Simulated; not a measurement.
# ScTe2: one candidate structure, part 2 of 3

Where does ScTe2 go from the start given, marcasite type (Pnnm, No. 58)?

DFT PBE, scalar-relativistic, plane waves, PAW.

## 3. A loose first relaxation

The input, input.yaml:

```yaml
crystal:
  lattice:
    - [5.5078516462, 0.0, 0.0]
    - [0.0, 6.7222904288, 0.0]
    - [0.0, 0.0, 4.1965056056]
  atoms:
    - { symbol: Sc, position: [0.0, 0.0, 0.0] }
    - { symbol: Sc, position: [0.5, 0.5, 0.5] }
    - { symbol: Te, position: [0.2004, 0.3787, 0.0] }
    - { symbol: Te, position: [0.7996, 0.6213, 0.0] }
    - { symbol: Te, position: [0.7004, 0.1213, 0.5] }
    - { symbol: Te, position: [0.2996, 0.8787, 0.5] }
basis:
  ecutwfc: 420
kpoints:
  mp_grid: { grid: [4, 4, 4] }
hamiltonian:
  xc: pbe
scf:
  occupations: { method: gaussian, width: 0.1 }
  lower_state_search: "off"
output:
  forces: true
  stress: true
  eigenvalues: true
relax:
  adjacent_minimum: "off"
  f_tol: 0.04
  max_steps: 70
  cell: { stress_tol: 0.4 }
```

Run with:

```
dft run input.yaml --threads 1 --pin off --max-ram 2560MiB --backend cpu --events-out ev --progress --plain --runs-dir out
```

Output:

```text
Warning: RAYON_NUM_THREADS=1 ignored (pool sized by the plan → 1); use --threads N
Engine: dft, aarch64-unknown-linux-gnu
Pseudopotentials: kind: paw
Pseudopotential: Sc, paw, valence charge 11, recommended cutoff 420 eV (normal), Sc.paw
Pseudopotential: Te, paw, valence charge 16, recommended cutoff 420 eV (normal), Te.paw
Functional definition: PBE
  parameter kappa = 0.804
  parameter beta = 0.06672455060314922
  exchange = pbe_x(kappa = kappa, mu = beta*pi^2/3)
  correlation = pbe_c(beta = beta)
Crystal: 6 atoms, lattice volume = 155.377 Å³
Basis set: ecut = 420 eV, 3015 PW (Γ), exchange–correlation on 80×90×60 points (8 copies of the dense FFT grid, shifted against one another)
Bands: 52, of which v1, the nominal top of the filled ones, is band 43 counted from 1 (42 counted from 0)
Symmetry: 8 space group operations
Space group: Pnnm (ITA 58), of the structure as read, at distance tolerance 5.4e-5 Å
k-points: 27 of 64
Non-local potential: Sc, projectors of the file, l = 0: 3, l = 1: 2, l = 2: 3, l = 3: 1
Non-local potential: Te, projectors of the file, l = 0: 2, l = 1: 2, l = 2: 2, l = 3: 2
PAW form: soft (Blöchl's): semilocal exchange-correlation on the pseudo side does not see the compensation charge
PAW one-centre angular grid: Sc, 590 points (default); XC on 64 Gauss nodes
PAW one-centre angular grid: Te, 590 points (default); XC on 64 Gauss nodes
Initial density: superposition of atomic densities (neutral atoms: chi_scale 0, normalization atom), corrected by the library's trained network
Initial wavefunctions: pseudopotential atomic-orbital guess
Functional: x = pbe(κ = 0.804, μ = 0.2195149727645171), c = pbe(β = 0.06672455060314922)
SCF iter   1: F=—  HF=-32195.228658 eV  |F-HF|=—  |Δ(HF+E_count)|=         —  Δρ=4.61e-3  dr2=5.09e-2  ethr=1.77e-3  ⟨swp⟩=7.0  Hψ=5569  notcnv=0
preconditioner: auto → Kerker (q_TF=auto, 2.472 Å⁻¹)  [metal: Δε(μ)=0.031 eV  Ē_g=7.170 eV  σ=0.100 eV  W_gap=0.17  n_scr=42 (ndim 8)  ℏωp=16.3 eV  f_vac=0.003  D(μ)=7.44/eV (n_scr^D=64)]
SCF iter   2: F=—  HF=-32195.221562 eV  |F-HF|=—  |Δ(HF+E_count)|=   7.10e-3  Δρ=2.65e-3  dr2=1.81e-2  ethr=5.92e-5  ⟨swp⟩=1.5  Hψ=1635  notcnv=0
SCF iter   3: F=—  HF=-32195.219622 eV  |F-HF|=—  |Δ(HF+E_count)|=   1.94e-3  Δρ=5.51e-4  dr2=4.84e-4  ethr=2.11e-5  ⟨swp⟩=2.0  Hψ=1623  notcnv=0
SCF iter   4: F=—  HF=-32195.219433 eV  |F-HF|=—  |Δ(HF+E_count)|=   1.89e-4  Δρ=2.67e-4  dr2=1.62e-4  ethr=5.63e-7  ⟨swp⟩=2.0  Hψ=2413  notcnv=0
SCF iter   5: F=—  HF=-32195.219474 eV  |F-HF|=—  |Δ(HF+E_count)|=   4.11e-5  Δρ=8.31e-5  dr2=1.72e-5  ethr=1.88e-7  ⟨swp⟩=2.7  Hψ=2241  notcnv=0
SCF iter   6: F=—  HF=-32195.219399 eV  |F-HF|=—  |Δ(HF+E_count)|=   7.54e-5  Δρ=2.38e-5  dr2=1.65e-6  ethr=2.00e-8  ⟨swp⟩=2.0  Hψ=2425  notcnv=0
SCF iter   7: F=—  HF=-32195.219399 eV  |F-HF|=—  |Δ(HF+E_count)|=   2.66e-7  Δρ=6.97e-6  dr2=1.18e-7  ethr=1.92e-9  ⟨swp⟩=2.0  Hψ=2430  notcnv=0
SCF iter   8: F=-32195.219399 eV  HF=-32195.219399 eV  |F-HF|=2.57e-9  |Δ(HF+E_count)|=   4.47e-8  Δρ=2.33e-6  dr2=1.26e-8  ethr=1.16e-10  ⟨swp⟩=10.2  Hψ=5641  notcnv=0
SCF 1 converged in 8 iterations: F = -32195.219399 eV  dr2 = 1.26e-8
relax step   1: F+E_penalty+E_count = -32195.21939893 eV  Δ(F+E_penalty+E_count) = +0.000e0 eV  max|allowed force component| = 9.040e-1 eV/Å  Δτ_max = 0.0000 Å  P = +14.147 GPa  Ω = 155.377 Å³  (8 SCF iters, dr2 threshold 1.00e-7 eV, accepted)
Crystal: 6 atoms, lattice volume = 173.771 Å³
Basis set: ecut = 420 eV, 3387 PW (Γ), exchange–correlation on 80×90×60 points (8 copies of the dense FFT grid, shifted against one another)
Initial density: handed on by an earlier stage of this run
Initial wavefunctions: those handed on with the density
iter 1 solved again at ethr=8.85e-4 eV; its pass at ethr=3.10e-3 eV (dr2=7.61e-1 eV) is discarded
SCF iter   1: F=—  HF=-32196.622326 eV  |F-HF|=—  |Δ(HF+E_count)|=         —  Δρ=1.28e-2  dr2=7.65e-1  ethr=8.85e-4  ⟨swp⟩=1.0  Hψ=7733  notcnv=0
preconditioner: auto → LDOS  [metal: Δε(μ)=0.034 eV  Ē_g=6.979 eV  σ=0.100 eV  W_gap=0.19  n_scr=42 (ndim 8)  ℏωp=15.4 eV  f_vac=0.017  D(μ)=8.32/eV (n_scr^D=74)  β→1.0]
SCF iter   2: F=—  HF=-32196.471433 eV  |F-HF|=—  |Δ(HF+E_count)|=   1.51e-1  Δρ=5.06e-3  dr2=7.80e-2  ethr=8.85e-4  ⟨swp⟩=3.1  Hψ=2068  notcnv=0
SCF iter   3: F=—  HF=-32196.469487 eV  |F-HF|=—  |Δ(HF+E_count)|=   1.95e-3  Δρ=3.56e-3  dr2=3.57e-2  ethr=9.06e-5  ⟨swp⟩=2.0  Hψ=2755  notcnv=0
SCF iter   4: F=—  HF=-32196.462375 eV  |F-HF|=—  |Δ(HF+E_count)|=   7.11e-3  Δρ=1.11e-3  dr2=2.57e-3  ethr=4.16e-5  ⟨swp⟩=2.0  Hψ=2702  notcnv=0
SCF iter   5: F=—  HF=-32196.461866 eV  |F-HF|=—  |Δ(HF+E_count)|=   5.09e-4  Δρ=2.57e-4  dr2=9.68e-5  ethr=2.99e-6  ⟨swp⟩=2.0  Hψ=2521  notcnv=0
SCF iter   6: F=—  HF=-32196.461816 eV  |F-HF|=—  |Δ(HF+E_count)|=   4.98e-5  Δρ=8.31e-5  dr2=1.77e-5  ethr=1.13e-7  ⟨swp⟩=2.0  Hψ=2525  notcnv=0
SCF iter   7: F=-32196.461819 eV  HF=-32196.461819 eV  |F-HF|=6.61e-9  |Δ(HF+E_count)|=   3.29e-6  Δρ=1.62e-5  dr2=5.13e-7  ethr=6.98e-10  ⟨swp⟩=6.0  Hψ=6762  notcnv=0
SCF 2 converged in 7 iterations: F = -32196.461819 eV  dr2 = 5.13e-7
relax step   2: F+E_penalty+E_count = -32196.46181919 eV  Δ(F+E_penalty+E_count) = -1.242e0 eV  max|allowed force component| = 1.547e-1 eV/Å  Δτ_max = 0.0767 Å  P = +4.200 GPa  Ω = 173.771 Å³  energy of the carried Pulay correction = -3.211e-3 eV  (7 SCF iters, dr2 threshold 6.00e-7 eV, accepted)
Crystal: 6 atoms, lattice volume = 182.045 Å³
Basis set: ecut = 420 eV, 3539 PW (Γ), exchange–correlation on 80×90×60 points (8 copies of the dense FFT grid, shifted against one another)
iter 1 solved again at ethr=1.51e-4 eV; its pass at ethr=3.10e-3 eV (dr2=1.30e-1 eV) is discarded
SCF iter   1: F=—  HF=-32196.666338 eV  |F-HF|=—  |Δ(HF+E_count)|=         —  Δρ=5.19e-3  dr2=1.31e-1  ethr=1.51e-4  ⟨swp⟩=1.0  Hψ=6666  notcnv=0
preconditioner: auto → LDOS  [metal: Δε(μ)=0.018 eV  Ē_g=6.591 eV  σ=0.100 eV  W_gap=0.10  n_scr=42 (ndim 8)  ℏωp=15.1 eV  f_vac=0.014  D(μ)=9.27/eV (n_scr^D=78)  β→1.0]
SCF iter   2: F=—  HF=-32196.643592 eV  |F-HF|=—  |Δ(HF+E_count)|=   2.27e-2  Δρ=2.34e-3  dr2=1.85e-2  ethr=1.51e-4  ⟨swp⟩=2.0  Hψ=1864  notcnv=0
SCF iter   3: F=—  HF=-32196.643316 eV  |F-HF|=—  |Δ(HF+E_count)|=   2.76e-4  Δρ=1.87e-3  dr2=9.44e-3  ethr=2.15e-5  ⟨swp⟩=2.0  Hψ=2521  notcnv=0
SCF iter   4: F=—  HF=-32196.640973 eV  |F-HF|=—  |Δ(HF+E_count)|=   2.34e-3  Δρ=5.37e-4  dr2=7.97e-4  ethr=1.10e-5  ⟨swp⟩=2.0  Hψ=2520  notcnv=0
SCF iter   5: F=—  HF=-32196.640885 eV  |F-HF|=—  |Δ(HF+E_count)|=   8.76e-5  Δρ=1.21e-4  dr2=2.63e-5  ethr=9.26e-7  ⟨swp⟩=3.0  Hψ=2592  notcnv=0
SCF iter   6: F=—  HF=-32196.640813 eV  |F-HF|=—  |Δ(HF+E_count)|=   7.19e-5  Δρ=4.80e-5  dr2=6.07e-6  ethr=3.06e-8  ⟨swp⟩=2.0  Hψ=2520  notcnv=0
SCF iter   7: F=—  HF=-32196.640813 eV  |F-HF|=—  |Δ(HF+E_count)|=   3.12e-7  Δρ=1.79e-5  dr2=6.07e-7  ethr=6.98e-10  ⟨swp⟩=5.4  Hψ=6660  notcnv=0
SCF iter   8: F=-32196.640813 eV  HF=-32196.640813 eV  |F-HF|=4.82e-9  |Δ(HF+E_count)|=   1.13e-8  Δρ=4.52e-6  dr2=4.11e-8  ethr=6.98e-10  ⟨swp⟩=4.4  Hψ=4376  notcnv=0
SCF 3 converged in 8 iterations: F = -32196.640813 eV  dr2 = 4.11e-8
relax step   3: F+E_penalty+E_count = -32196.64081274 eV  Δ(F+E_penalty+E_count) = -1.790e-1 eV  max|allowed force component| = 1.099e-1 eV/Å  Δτ_max = 0.0315 Å  P = +1.068 GPa  Ω = 182.045 Å³  energy of the carried Pulay correction = -4.477e-3 eV  (8 SCF iters, dr2 threshold 6.00e-7 eV, accepted)
Crystal: 6 atoms, lattice volume = 185.574 Å³
Basis set: ecut = 420 eV, 3625 PW (Γ), exchange–correlation on 80×90×60 points (8 copies of the dense FFT grid, shifted against one another)
iter 1 solved again at ethr=2.36e-5 eV; its pass at ethr=3.10e-3 eV (dr2=2.03e-2 eV) is discarded
SCF iter   1: F=—  HF=-32196.663346 eV  |F-HF|=—  |Δ(HF+E_count)|=         —  Δρ=2.03e-3  dr2=2.04e-2  ethr=2.36e-5  ⟨swp⟩=1.0  Hψ=6144  notcnv=0
preconditioner: auto → LDOS  [metal: Δε(μ)=0.005 eV  Ē_g=6.426 eV  σ=0.100 eV  W_gap=0.03  n_scr=42 (ndim 8)  ℏωp=14.9 eV  f_vac=0.014  D(μ)=9.61/eV (n_scr^D=78)  β→1.0]
SCF iter   2: F=—  HF=-32196.660027 eV  |F-HF|=—  |Δ(HF+E_count)|=   3.32e-3  Δρ=9.63e-4  dr2=3.23e-3  ethr=2.36e-5  ⟨swp⟩=2.1  Hψ=1654  notcnv=0
SCF iter   3: F=—  HF=-32196.659954 eV  |F-HF|=—  |Δ(HF+E_count)|=   7.29e-5  Δρ=8.16e-4  dr2=1.90e-3  ethr=3.75e-6  ⟨swp⟩=2.0  Hψ=2521  notcnv=0
SCF iter   4: F=—  HF=-32196.659475 eV  |F-HF|=—  |Δ(HF+E_count)|=   4.79e-4  Δρ=2.04e-4  dr2=1.16e-4  ethr=2.21e-6  ⟨swp⟩=2.0  Hψ=2520  notcnv=0
SCF iter   5: F=—  HF=-32196.659454 eV  |F-HF|=—  |Δ(HF+E_count)|=   2.09e-5  Δρ=4.36e-5  dr2=3.12e-6  ethr=1.35e-7  ⟨swp⟩=2.6  Hψ=2253  notcnv=0
SCF iter   6: F=—  HF=-32196.659455 eV  |F-HF|=—  |Δ(HF+E_count)|=   1.63e-6  Δρ=1.80e-5  dr2=8.47e-7  ethr=6.98e-10  ⟨swp⟩=8.1  Hψ=6517  notcnv=0
SCF iter   7: F=-32196.659455 eV  HF=-32196.659455 eV  |F-HF|=3.98e-8  |Δ(HF+E_count)|=   4.04e-8  Δρ=7.03e-6  dr2=9.61e-8  ethr=6.98e-10  ⟨swp⟩=5.5  Hψ=4758  notcnv=0
SCF 4 converged in 7 iterations: F = -32196.659455 eV  dr2 = 9.61e-8
relax step   4: F+E_penalty+E_count = -32196.65945524 eV  Δ(F+E_penalty+E_count) = -1.864e-2 eV  max|allowed force component| = 5.201e-2 eV/Å  Δτ_max = 0.0144 Å  P = +0.111 GPa  Ω = 185.574 Å³  energy of the carried Pulay correction = -4.988e-3 eV  (7 SCF iters, dr2 threshold 6.00e-7 eV, accepted)
Crystal: 6 atoms, lattice volume = 185.994 Å³
Basis set: ecut = 420 eV, 3649 PW (Γ), exchange–correlation on 80×90×60 points (8 copies of the dense FFT grid, shifted against one another)
iter 1 solved again at ethr=7.28e-7 eV; its pass at ethr=3.10e-3 eV (dr2=6.26e-4 eV) is discarded
SCF iter   1: F=—  HF=-32196.661001 eV  |F-HF|=—  |Δ(HF+E_count)|=         —  Δρ=5.02e-4  dr2=5.90e-4  ethr=7.28e-7  ⟨swp⟩=3.0  Hψ=6127  notcnv=0
preconditioner: auto → LDOS  [metal: Δε(μ)=0.015 eV  Ē_g=6.374 eV  σ=0.100 eV  W_gap=0.08  n_scr=42 (ndim 8)  ℏωp=14.9 eV  f_vac=0.014  D(μ)=9.57/eV (n_scr^D=78)  β→1.0]
SCF iter   2: F=—  HF=-32196.660936 eV  |F-HF|=—  |Δ(HF+E_count)|=   6.50e-5  Δρ=1.60e-4  dr2=8.90e-5  ethr=6.87e-7  ⟨swp⟩=2.0  Hψ=1809  notcnv=0
SCF iter   3: F=—  HF=-32196.660951 eV  |F-HF|=—  |Δ(HF+E_count)|=   1.51e-5  Δρ=1.23e-4  dr2=3.71e-5  ethr=1.04e-7  ⟨swp⟩=2.0  Hψ=2523  notcnv=0
SCF iter   4: F=—  HF=-32196.660942 eV  |F-HF|=—  |Δ(HF+E_count)|=   9.17e-6  Δρ=4.51e-5  dr2=6.74e-6  ethr=4.31e-8  ⟨swp⟩=2.0  Hψ=2520  notcnv=0
SCF iter   5: F=—  HF=-32196.660941 eV  |F-HF|=—  |Δ(HF+E_count)|=   1.10e-6  Δρ=1.41e-5  dr2=7.00e-7  ethr=7.84e-9  ⟨swp⟩=2.9  Hψ=2498  notcnv=0
SCF iter   6: F=-32196.660941 eV  HF=-32196.660941 eV  |F-HF|=1.75e-8  |Δ(HF+E_count)|=   1.06e-8  Δρ=4.72e-6  dr2=3.84e-8  ethr=1.97e-10  ⟨swp⟩=6.9  Hψ=5447  notcnv=0
SCF 5 converged in 6 iterations: F = -32196.660941 eV  dr2 = 3.84e-8
relax step   5: F+E_penalty+E_count = -32196.66094097 eV  Δ(F+E_penalty+E_count) = -1.486e-3 eV  max|allowed force component| = 1.111e-2 eV/Å  Δτ_max = 0.0125 Å  P = +0.016 GPa  Ω = 185.994 Å³  energy of the carried Pulay correction = -5.048e-3 eV  (6 SCF iters, dr2 threshold 1.69e-7 eV, accepted)
Basis set: ecut = 420 eV, 3649 PW (Γ), exchange–correlation on 90×96×60 points (8 copies of the dense FFT grid, shifted against one another)
Initial wavefunctions: pseudopotential atomic-orbital guess (no wavefunctions were taken with the density)
iter 1 solved again at ethr=7.05e-8 eV; its pass at ethr=3.10e-3 eV (dr2=6.06e-5 eV) is discarded
SCF iter   1: F=—  HF=-32196.662044 eV  |F-HF|=—  |Δ(HF+E_count)|=         —  Δρ=4.24e-4  dr2=1.17e-5  ethr=7.05e-8  ⟨swp⟩=4.1  Hψ=8768  notcnv=0
preconditioner: auto → LDOS  [metal: Δε(μ)=0.015 eV  Ē_g=6.369 eV  σ=0.100 eV  W_gap=0.08  n_scr=42 (ndim 8)  ℏωp=14.9 eV  f_vac=0.014  D(μ)=9.56/eV (n_scr^D=78)  β→1.0]
SCF iter   2: F=—  HF=-32196.665926 eV  |F-HF|=—  |Δ(HF+E_count)|=   3.88e-3  Δρ=2.49e-5  dr2=5.66e-7  ethr=1.36e-8  ⟨swp⟩=2.0  Hψ=2577  notcnv=0
SCF iter   3: F=—  HF=-32196.665926 eV  |F-HF|=—  |Δ(HF+E_count)|=   2.15e-7  Δρ=7.65e-6  dr2=1.19e-7  ethr=6.58e-10  ⟨swp⟩=2.0  Hψ=2577  notcnv=0
SCF iter   4: F=—  HF=-32196.665926 eV  |F-HF|=—  |Δ(HF+E_count)|=   9.81e-8  Δρ=1.72e-6  dr2=6.40e-9  ethr=1.39e-10  ⟨swp⟩=2.0  Hψ=2521  notcnv=0
SCF iter   5: F=-32196.665926 eV  HF=-32196.665926 eV  |F-HF|=1.15e-9  |Δ(HF+E_count)|=   5.08e-9  Δρ=8.13e-7  dr2=1.95e-9  ethr=4.47e-12  ⟨swp⟩=6.9  Hψ=5245  notcnv=0
SCF 6 converged in 5 iterations: F = -32196.665926 eV  dr2 = 1.95e-9
relax step   6: F+E_penalty+E_count = -32196.66592624 eV  Δ(F+E_penalty+E_count) = -4.985e-3 eV  max|allowed force component| = 1.120e-2 eV/Å  Δτ_max = 0.0000 Å  P = +0.038 GPa  Ω = 185.994 Å³  stress off target by 4.73e-2 GPa  SCF on the basis re-selected at this cell (its energy is not comparable with the rows above)  (5 SCF iters)
basis re-selected at this cell: Δ(F+E_penalty+E_count) = -4.985e-3 eV, ΔP = +0.022 GPa vs the last step (what re-selecting the basis moved, of the pressure what is left beyond the Pulay correction that the steps carried, after the strain that the cell walked since its last selection, with what the two solves' SCF thresholds leave and, on support functions, any second-order correction that the steps lacked; it is no measure of the basis error at this ecutwfc). The dense FFT grid was sized anew with the basis: this SCF ran on 45×48×30 points, the steps before it on 40×45×30, so part of this shift can come from that change (see relax.cell in the input reference). This SCF's stress stands 4.73e-2 GPa from its target on what of the cell is left free (relax.cell.stress_tol is 4.00e-1 GPa) and its largest allowed force component is 1.12e-2 eV/Å (relax.f_tol is 4.00e-2 eV/Å): within both
SCF converged after 5 iterations
Free energy (F): -32196.665926 eV
Harris-Foulkes:  -32196.665926 eV  (|F-HF|=1.15e-9)
Internal energy: -32196.618120 eV  (E = F + TS)
E sigma→0 (E₀):  -32196.642023 eV
Entropy (-TS):   -0.047807 eV (-7.968 meV/atom)
Fermi energy:    8.447466 eV
--- Per-component energies (eV) ---
  E_band       = -1406.813548
  E_kinetic    = 1243.668582
  E_local      = -6924.214948  (includes V_loc(G=0)·N_el)
  E_nonlocal   = -1076.226333
  E_hartree    = 3889.640054
  E_xc         = -706.335839
  E_vxc        = -675.625092  (∫ρ·V_xc dr)
  E_paw        = -20561.231069  (= ΣΔE_a)
  E_vpaw       = -1753.697302  (= ΣTr[D̂ρ^β])
  E_aug_tail   = -0.000702  (compensation charges beyond the density's cutoff)
  E_ewald      = -8061.917866
  E_smearing   = -0.047807  (= −TS)
  E_closure    = -0.000000  (closes the sum)
  Σ components = -32196.665926   (vs F -32196.665926, Δ=0.00e0)
--- Forces (eV/Å), atoms counted from 1 ---
  atom   1  Sc     0.00000000    -0.00000000    -0.00000000
  atom   2  Sc     0.00000000    -0.00000000     0.00000000
  atom   3  Te    -0.00360186     0.01120231    -0.00000000
  atom   4  Te     0.00360186    -0.01120231     0.00000000
  atom   5  Te    -0.00360186    -0.01120231    -0.00000000
  atom   6  Te     0.00360186     0.01120231     0.00000000
  max |Σ_I F_I| component: 4.34e-19 eV/Å
--- Stress (GPa, compression-positive) ---
        0.041999       0.000000      -0.000000
        0.000000       0.047311       0.000000
       -0.000000       0.000000       0.025045
  P = ⅓ Tr σ = 0.0381 GPa (0.381 kbar)
--- Band table (eV; the first three rows and the last of 27) ---
  k-point 0: bands = ["-41.5149", "-41.5147", "-28.0165", "-28.0154", "-27.9849", "-27.9830", "-27.9783", "-27.9771", "-27.9702", "-27.9689", "-27.9569", "-27.9547", "-27.9472", "-27.9463", "-27.8647", "-27.8634", "-27.8623", "-27.8620", "-27.8616", "-27.8607", "-27.8603", "-27.8594", "-20.1408", "-20.1401", "-20.1375", "-20.1347", "-20.1145", "-20.1109", "-3.4244", "-2.3242", "-1.7395", "-1.5328", "3.9719", "4.6776", "5.4437", "5.6279", "6.4115", "6.4847", "6.5561", "6.8626", "7.0084", "8.1430", "9.1482", "9.3008", "9.6852", "9.8060", "9.8802", "9.9369", "9.9860", "10.2468", "11.3362", "12.1846"]
  k-point 1: bands = ["-41.5146", "-41.5145", "-28.0163", "-28.0155", "-27.9844", "-27.9831", "-27.9780", "-27.9772", "-27.9702", "-27.9692", "-27.9566", "-27.9549", "-27.9473", "-27.9467", "-27.8639", "-27.8638", "-27.8630", "-27.8619", "-27.8608", "-27.8601", "-27.8593", "-27.8587", "-20.1490", "-20.1471", "-20.1384", "-20.1340", "-20.1127", "-20.1100", "-3.1435", "-2.3104", "-1.6478", "-1.4994", "4.4119", "4.7654", "5.3538", "5.6327", "5.6423", "6.1662", "6.3222", "6.4460", "6.7482", "7.0100", "8.4062", "8.6301", "9.7447", "9.7709", "10.3080", "10.4327", "10.6514", "10.8073", "11.3675", "11.5771"]
  k-point 2: bands = ["-41.5143", "-41.5143", "-28.0159", "-28.0159", "-27.9836", "-27.9836", "-27.9776", "-27.9776", "-27.9698", "-27.9698", "-27.9557", "-27.9557", "-27.9472", "-27.9472", "-27.8639", "-27.8639", "-27.8624", "-27.8624", "-27.8598", "-27.8598", "-27.8583", "-27.8583", "-20.1573", "-20.1573", "-20.1347", "-20.1347", "-20.1098", "-20.1098", "-2.5731", "-2.5731", "-1.5083", "-1.5083", "4.7065", "4.7065", "5.4021", "5.4021", "5.5180", "5.5180", "6.0556", "6.0556", "6.7348", "6.7348", "8.0407", "8.0407", "9.8242", "9.8242", "10.3711", "10.3711", "10.9249", "10.9249", "11.2541", "11.2541"]
  k-point 26: bands = ["-41.5143", "-41.5143", "-28.0160", "-28.0160", "-27.9832", "-27.9832", "-27.9786", "-27.9786", "-27.9690", "-27.9690", "-27.9560", "-27.9560", "-27.9469", "-27.9469", "-27.8632", "-27.8632", "-27.8631", "-27.8631", "-27.8594", "-27.8594", "-27.8586", "-27.8586", "-20.1572", "-20.1572", "-20.1348", "-20.1348", "-20.1099", "-20.1099", "-2.4008", "-2.4008", "-1.7096", "-1.7096", "4.3462", "4.3462", "4.4423", "4.4423", "6.5408", "6.5408", "6.6772", "6.6772", "6.9842", "6.9842", "8.3613", "8.3613", "9.8934", "9.8934", "10.2612", "10.2612", "10.4128", "10.4128", "11.5596", "11.5596"]
--- Relaxed structure (5 steps of the walk, 5 accepted, 1 SCFs on fresh bases) ---
  F+E_penalty+E_count = -32196.66592624 eV   max|allowed force component| = 1.120e-2 eV/Å   (the final SCF, on the basis selected at the relaxed cell)
  cell:  # Å, volume = 185.9941 Å³
    - [6.069633810069261, 1.2332182546193498e-32, -3.6898025792412946e-17]
    - [1.5051355675144798e-32, 7.168181613368791, -6.261359900190909e-33]
    - [-2.811309781378445e-17, -3.9087617826296026e-33, 4.274916832042209]
  atoms:
    - { symbol: Sc, position: [6.299092958226762e-19, -1.2902770970328882e-19, -4.589365832890086e-35] }
    - { symbol: Sc, position: [0.49999999999999994, 0.5, 0.5] }
    - { symbol: Te, position: [0.20827641667776292, 0.3662495151044726, -5.738565508756487e-19] }
    - { symbol: Te, position: [0.7917235833222367, 0.6337504848955273, 5.738565508756483e-19] }
    - { symbol: Te, position: [0.7082764166777629, 0.1337504848955274, 0.5] }
    - { symbol: Te, position: [0.291723583322237, 0.8662495151044728, 0.5] }
```

Wall time 1.7 min (1 thread of Arm Neoverse V2, shared host); peak memory 0.53 GiB.

Step by step:

```
step  E - E(step 1) (eV/cell)  largest force component (eV/Å)  pressure (GPa)  volume (Å³)
   1                   0.0000                          0.9040           14.15       155.38
   2                  -1.2424                          0.1547            4.20       173.77
   3                  -1.4214                          0.1099            1.07       182.05
   4                  -1.4401                          0.0520            0.11       185.57
   5                  -1.4415                          0.0111            0.02       185.99
   6                  -1.4465                          0.0112            0.04       185.99
```

Step 1 is the start. Step 6 repeats the geometry before it on a plane-wave basis chosen anew for that cell, so its energy need not be comparable with the rows above.

|  | before | after | change |
| --- | --- | --- | --- |
| a (Å) | 5.508 | 6.070 | +10.2 % |
| b (Å) | 6.722 | 7.168 | +6.6 % |
| c (Å) | 4.197 | 4.275 | +1.9 % |
| volume (Å³/atom) | 25.90 | 31.00 | +19.7 % |
| shortest distance (Å) | 2.745 | 2.914 | +6.2 % |
| space group (0.01 Å) | Pnnm | Pnnm | same |

The run keeps the 8 symmetry operations of the start, so it could not have lowered the symmetry.

(Part 2 of 3 ends here.)
